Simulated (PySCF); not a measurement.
# PtF₄ (-2): ligand-field states, spin distribution, part 2 of 2

PySCF 2.14.0. Atoms count from 0. Earlier steps stand in the parts before.

## 7. Spin distribution: unrestricted DFT, spin states

Job settings and geometry (Å):

```
{"job": {"kind": "spin", "xc": "PBE0"}, "charge": -2, "metal": "Pt", "open_shell": "d8"}
Pt     0.000000     0.000000     0.000000
F      1.984199    -0.000000     0.000000
F     -1.984199     0.000000    -0.000000
F      0.000000     1.984199    -0.000000
F     -0.000000    -1.984199     0.000000
```

Method: unrestricted DFT energies of the spin multiplicities at one geometry, beside CASSCF and NEVPT2 of the metal shell.

The program printed:

```text
multiplicity 3
final grid: 62008 points
cycle   1  E = -18813.6982058148  dE = -7.196e-02  |g| = 2.357e-01  |ddm| = 5.693e-01
cycle   2  E = -18813.6996837130  dE = -1.478e-03  |g| = 1.423e-01  |ddm| = 2.012e-01
cycle   3  E = -18813.7024642619  dE = -2.781e-03  |g| = 7.248e-02  |ddm| = 1.184e-01
cycle   4  E = -18813.7040295003  dE = -1.565e-03  |g| = 1.232e-02  |ddm| = 4.698e-02
cycle   5  E = -18813.7040723230  dE = -4.282e-05  |g| = 5.291e-03  |ddm| = 1.231e-02
cycle   6  E = -18813.7040878893  dE = -1.557e-05  |g| = 4.428e-04  |ddm| = 8.344e-03
cycle   7  E = -18813.7040881516  dE = -2.623e-07  |g| = 1.089e-04  |ddm| = 1.256e-03
converged SCF energy = -18813.7040881516
multiplicity 1
final grid: 62008 points
cycle   1  E = -18813.7914523494  dE = -7.628e-02  |g| = 2.192e-01  |ddm| = 5.416e-01
cycle   2  E = -18813.7943928253  dE = -2.940e-03  |g| = 1.020e-01  |ddm| = 1.671e-01
cycle   3  E = -18813.7951968172  dE = -8.040e-04  |g| = 3.099e-02  |ddm| = 6.223e-02
cycle   4  E = -18813.7954911625  dE = -2.943e-04  |g| = 7.147e-03  |ddm| = 2.057e-02
cycle   5  E = -18813.7954993227  dE = -8.160e-06  |g| = 4.888e-03  |ddm| = 8.396e-03
cycle   6  E = -18813.7955071168  dE = -7.794e-06  |g| = 3.373e-04  |ddm| = 4.514e-03
cycle   7  E = -18813.7955071667  dE = -4.986e-08  |g| = 4.306e-05  |ddm| = 4.108e-04
converged SCF energy = -18813.7955071667
```

It took 8.6 s on 1 thread of Intel Xeon 6975P-C, shared host; peak memory 0.54 GiB.

## 8. Ligand-field states: state-averaged CASSCF (basis x2c-TZVPall) in water

Job settings and geometry (Å):

```
{"job": {"kind": "lf", "basis": "x2c-TZVPall", "nevpt": true, "solvent": "water"}, "charge": -2, "metal": "Pt", "open_shell": "d8"}
Pt     0.000000     0.000000     0.000000
F      1.984199    -0.000000     0.000000
F     -1.984199     0.000000    -0.000000
F      0.000000     1.984199    -0.000000
F     -0.000000    -1.984199     0.000000
```

With the program's defaults for keys left out, this is: state-averaged CASSCF of the metal d shell, SC-NEVPT2 on the averaged canonical orbitals, state-interaction spin-orbit coupling.

The program printed:

```text
basis functions 205, electrons 116, active (8e, 5o)
stage 1: DIIS on the effective Fock matrix, level shift 0.30
cycle   1  E = -18805.3495436287  dE = -1.881e+04  max|g| = 3.427e+00
cycle   2  E = -18809.2477505877  dE = -3.898e+00  max|g| = 1.819e+00
cycle   3  E = -18810.9765370598  dE = -1.729e+00  max|g| = 9.832e-01
cycle   4  E = -18811.4556935626  dE = -4.792e-01  max|g| = 2.038e-01
cycle   5  E = -18811.4771578478  dE = -2.146e-02  max|g| = 1.607e-02
cycle   6  E = -18811.4780302040  dE = -8.724e-04  max|g| = 1.145e-02
cycle   7  E = -18811.4781954075  dE = -1.652e-04  max|g| = 5.120e-03
cycle   8  E = -18811.4782361663  dE = -4.076e-05  max|g| = 3.101e-03
cycle   9  E = -18811.4782466475  dE = -1.048e-05  max|g| = 1.754e-03
cycle  10  E = -18811.4782488502  dE = -2.203e-06  max|g| = 8.653e-04
cycle  11  E = -18811.4782494226  dE = -5.723e-07  max|g| = 4.400e-04
cycle  12  E = -18811.4782495149  dE = -9.235e-08  max|g| = 2.232e-04
cycle  13  E = -18811.4782495345  dE = -1.959e-08  max|g| = 1.121e-04
cycle  14  E = -18811.4782495387  dE = -4.209e-09  max|g| = 5.653e-05
cycle  15  E = -18811.4782495398  dE = -1.077e-09  max|g| = 2.730e-05
cycle  16  E = -18811.4782495400  dE = -2.474e-10  max|g| = 1.367e-05
cycle  17  E = -18811.4782495401  dE = -8.004e-11  max|g| = 6.700e-06
converged average energy = -18811.4782495401

 mult deg   label        CASSCF/cm-1   NEVPT2/cm-1
   1   1   1A1g                0.0           0.0
   3   1   3A2g            16573.9       20552.1
   3   2   3Eg             16451.7       22010.0
   1   1   1A2g            23172.8       26698.7
   3   1   3B1g            18928.8       27177.9
   1   2   1Eg             27175.4       31125.9
   1   1   1B1g            26438.7       33241.6
   3   2   3Eg             41305.9       49704.0
   3   1   3B2g            44281.7       54930.6
   1   1   1A1g            49349.4       55791.7
   3   1   3A2g            49217.5       57375.9
   1   1   1B2g            50339.8       59615.1
   1   2   1Eg             53456.9       60169.7
   1   1   1B1g            60392.8       67014.3
   3   2   3Eg             58477.6       67243.5
   1   1   1B2g            61758.5       68859.3
   1   1   1A1g            67514.3       75249.9
   1   2   1Eg             67094.4       75684.8
   1   1   1A1g            84391.2       89612.6

spin-orbit levels / cm-1
      0.00  x1  1A1g 0.91 3A2g 0.06
  18101.90  x1  3Eg 0.60 3A2g 0.38
  19386.63  x1  3Eg 0.84 1A2g 0.13
  19491.02  x2  3A2g 0.48 3Eg 0.43 3B1g 0.04
  22179.18  x1  3Eg 0.61 3B1g 0.37
  23697.91  x2  3A2g 0.35 3B1g 0.30 3Eg 0.28
  24064.65  x1  3Eg 0.81 1B1g 0.17
  25900.92  x1  3A2g 0.52 3Eg 0.35 1A1g 0.08
  28442.38  x2  3B1g 0.36 1Eg 0.26 3Eg 0.20
  30121.57  x1  1A2g 0.86 3Eg 0.14
  32538.54  x1  3B1g 0.61 3Eg 0.36
  35249.48  x2  1Eg 0.59 3B1g 0.27 3Eg 0.08
  36362.72  x1  1B1g 0.79 3Eg 0.17
  47952.93  x1  3Eg 0.74 3A2g 0.13 1A1g 0.09
  49130.16  x1  3Eg 0.62 3B2g 0.30 1B1g 0.04
  49711.46  x2  3Eg 0.63 3B2g 0.22 3A2g 0.11
  51422.55  x1  3Eg 0.97
  51901.19  x1  3Eg 0.76 1B2g 0.20
  57168.96  x2  3B2g 0.34 1Eg 0.33 3Eg 0.23
  58491.10  x1  1A1g 0.50 3A2g 0.45
  59002.88  x2  3A2g 0.68 3B2g 0.25
  59839.28  x1  1B2g 0.42 3Eg 0.36 3Eg 0.19
  61349.83  x1  3B2g 0.63 3Eg 0.29 3Eg 0.03
  61647.92  x1  1A1g 0.35 3A2g 0.31 3Eg 0.19
  65708.94  x1  3Eg 0.59 1B1g 0.34
  66002.79  x2  1Eg 0.62 3B2g 0.13 3Eg 0.08
  69477.85  x1  3Eg 0.74 1A1g 0.13 3A2g 0.08
  69658.80  x1  1B2g 0.54 1B2g 0.22 3Eg 0.20
  70439.80  x2  3Eg 0.86 3A2g 0.08
  71574.45  x1  3Eg 1.00
```

Run time: 15 s. Hardware: 1 thread of Intel Xeon 6975P-C, shared host; peak memory 0.86 GiB.

Warnings kept with the result: strongly covalent, metal-shell active space is small for this complex.

Key values:

```csv
quantity,value
spin-orbit constant ζ,4213 cm⁻¹
```

Powder susceptibility:

```csv
T (K),χT (cm³ K/mol),μ(eff)
2,0.000,0.03
20,0.001,0.09
100,0.005,0.20
300,0.015,0.35
```

## 9. Ligand-field states: state-averaged CASSCF (avg hs) in water

Job settings and geometry (Å):

```
{"job": {"kind": "lf", "basis": {"metal": "x2c-TZVPall", "ligand": "x2c-SVPall"}, "nevpt": true, "solvent": "water", "avg": "hs"}, "charge": -2, "metal": "Pt", "open_shell": "d8"}
Pt     0.000000     0.000000     0.000000
F      1.984199    -0.000000     0.000000
F     -1.984199     0.000000    -0.000000
F      0.000000     1.984199    -0.000000
F     -0.000000    -1.984199     0.000000
```

With the program's defaults for keys left out, this is: state-averaged CASSCF of the metal d shell, SC-NEVPT2 on the averaged canonical orbitals, state-interaction spin-orbit coupling.

The program printed:

```text
basis functions 137, electrons 116, active (8e, 5o)
stage 1: DIIS on the effective Fock matrix, level shift 0.30
cycle   1  E = -18804.8939629359  dE = -1.880e+04  max|g| = 3.565e+00
cycle   2  E = -18808.8307667357  dE = -3.937e+00  max|g| = 1.874e+00
cycle   3  E = -18810.5120005401  dE = -1.681e+00  max|g| = 1.042e+00
cycle   4  E = -18810.9641555009  dE = -4.522e-01  max|g| = 1.920e-01
cycle   5  E = -18810.9836546648  dE = -1.950e-02  max|g| = 1.901e-02
cycle   6  E = -18810.9845463104  dE = -8.916e-04  max|g| = 1.360e-02
cycle   7  E = -18810.9847179405  dE = -1.716e-04  max|g| = 5.848e-03
cycle   8  E = -18810.9847640057  dE = -4.607e-05  max|g| = 3.564e-03
cycle   9  E = -18810.9847755526  dE = -1.155e-05  max|g| = 2.074e-03
cycle  10  E = -18810.9847778835  dE = -2.331e-06  max|g| = 1.064e-03
cycle  11  E = -18810.9847784749  dE = -5.914e-07  max|g| = 5.437e-04
cycle  12  E = -18810.9847785797  dE = -1.048e-07  max|g| = 2.744e-04
cycle  13  E = -18810.9847786055  dE = -2.585e-08  max|g| = 1.362e-04
cycle  14  E = -18810.9847786112  dE = -5.686e-09  max|g| = 6.769e-05
cycle  15  E = -18810.9847786126  dE = -1.324e-09  max|g| = 3.236e-05
cycle  16  E = -18810.9847786129  dE = -3.529e-10  max|g| = 1.542e-05
cycle  17  E = -18810.9847786130  dE = -1.273e-10  max|g| = 7.327e-06
converged average energy = -18810.9847786130

 mult deg   label        CASSCF/cm-1   NEVPT2/cm-1
   1   1   1A1g                0.0           0.0
   3   1   3A2g            17201.7       21665.5
   3   2   3Eg             17149.7       23241.9
   1   1   1A2g            23860.3       27847.8
   3   1   3B1g            20019.2       28813.2
   1   2   1Eg             28035.3       32500.5
   1   1   1B1g            27507.0       34908.1
   3   2   3Eg             42843.8       52269.4
   3   1   3B2g            46199.5       57922.2
   1   1   1A1g            50824.1       58243.7
   3   1   3A2g            50901.3       60135.5
   1   1   1B2g            52169.6       62502.1
   1   2   1Eg             55048.3       62787.0
   1   1   1B1g            62118.7       69867.0
   3   2   3Eg             60528.9       70487.5
   1   1   1B2g            63586.8       71756.8
   1   1   1A1g            69617.3       78356.1
   1   2   1Eg             69244.0       78990.3
   1   1   1A1g            86678.7       93183.8

spin-orbit levels / cm-1
      0.00  x1  1A1g 0.92 3A2g 0.06
  19233.94  x1  3Eg 0.59 3A2g 0.39
  20559.73  x1  3Eg 0.84 1A2g 0.13
  20635.34  x2  3A2g 0.50 3Eg 0.42 3B1g 0.03
  23535.87  x1  3Eg 0.63 3B1g 0.35
  24977.17  x2  3A2g 0.35 3Eg 0.31 3B1g 0.27
  25330.60  x1  3Eg 0.82 1B1g 0.16
  26978.16  x1  3A2g 0.52 3Eg 0.36 1A1g 0.08
  29800.06  x2  3B1g 0.39 1Eg 0.28 3Eg 0.18
  31222.31  x1  1A2g 0.85 3Eg 0.14
  33964.20  x1  3B1g 0.63 3Eg 0.35
  36651.22  x2  1Eg 0.58 3B1g 0.28 3Eg 0.08
  37935.45  x1  1B1g 0.80 3Eg 0.16
  50462.17  x1  3Eg 0.74 3A2g 0.12 1A1g 0.09
  51801.15  x1  3Eg 0.64 3B2g 0.29 1B1g 0.04
  52340.95  x2  3Eg 0.65 3B2g 0.20 3A2g 0.10
  53892.33  x1  3Eg 0.97
  54447.61  x1  3Eg 0.77 1B2g 0.19
  59815.51  x2  1Eg 0.35 3B2g 0.33 3Eg 0.21
  61004.03  x1  1A1g 0.54 3A2g 0.42
  61757.73  x2  3A2g 0.67 3B2g 0.27
  62753.59  x1  1B2g 0.44 3Eg 0.35 3Eg 0.18
  64096.75  x1  3B2g 0.64 3Eg 0.28 3Eg 0.03
  64223.65  x1  3A2g 0.35 1A1g 0.32 3Eg 0.19
  68625.52  x2  1Eg 0.62 3B2g 0.14 3Eg 0.08
  68705.67  x1  3Eg 0.57 1B1g 0.37
  72574.29  x1  1B2g 0.57 1B2g 0.21 3Eg 0.20
  72641.58  x1  3Eg 0.76 1A1g 0.12 3A2g 0.07
  73577.98  x2  3Eg 0.87 3A2g 0.08
  74759.20  x1  3Eg 1.00
```

Wall time 7.2 s (1 thread of Intel Xeon 6975P-C, shared host); peak memory 0.54 GiB.

Warnings kept with the result: strongly covalent, metal-shell active space is small for this complex.

Key values:

```csv
quantity,value
spin-orbit constant ζ,4222 cm⁻¹
```

Powder susceptibility:

```csv
T (K),χT (cm³ K/mol),μ(eff)
2,0.000,0.03
20,0.001,0.09
100,0.005,0.20
300,0.015,0.34
```

## 10. Ligand field across the series

From the NEVPT2 states (cm⁻¹; the spread is that of the fitted one-electron ligand-field levels):

```csv
step,setting,ground state,next state,orbital spread,Racah B,ζ,"μ(eff), 300 K"
3,as given,1A1g,3A2g at 21806,43178,719,4209,0.34
8,basis x2c-TZVPall,1A1g,3A2g at 20552,41067,716,4213,0.35
9,avg hs,1A1g,3A2g at 21666,42928,725,4222,0.34
```

## 11. What came out

This closing draws on all 2 parts.

| quantity | value |
| --- | --- |
| point group | D4h |
| rotational constants (main isotopes) | 3.38, 3.38, 1.69 GHz |
| spin-orbit constant ζ (step 3, state-averaged CASSCF in water) | 4209 cm⁻¹ |
| ground multiplicity, μ(eff) at 300 K (step 3, 4 donors at 1.98 Å) | 1, 0.34 μB |
| ground multiplicity, μ(eff) at 300 K (step 8, 4 donors at 1.98 Å) | 1, 0.35 μB |
| ground multiplicity, μ(eff) at 300 K (step 9, 4 donors at 1.98 Å) | 1, 0.34 μB |

In words: Over 3 steps the energy fell by 0.005 eV; of the close pairs, Pt0–F1 changed most, 1.967 to 1.984 Å. In step 3, χT goes from 0.00 at 2 K to 0.01 cm³ K/mol at 300 K: the ground level is non-magnetic, and only a small temperature-independent term remains. The spread of the ligand-field levels runs from 41067 cm⁻¹ (basis x2c-TZVPall) to 43178 cm⁻¹ (as given); μ(eff) at 300 K: 0.34 to 0.35 μB. The bonding is strongly covalent, and an active space of the metal's shell alone is small for it, so these values are rough.
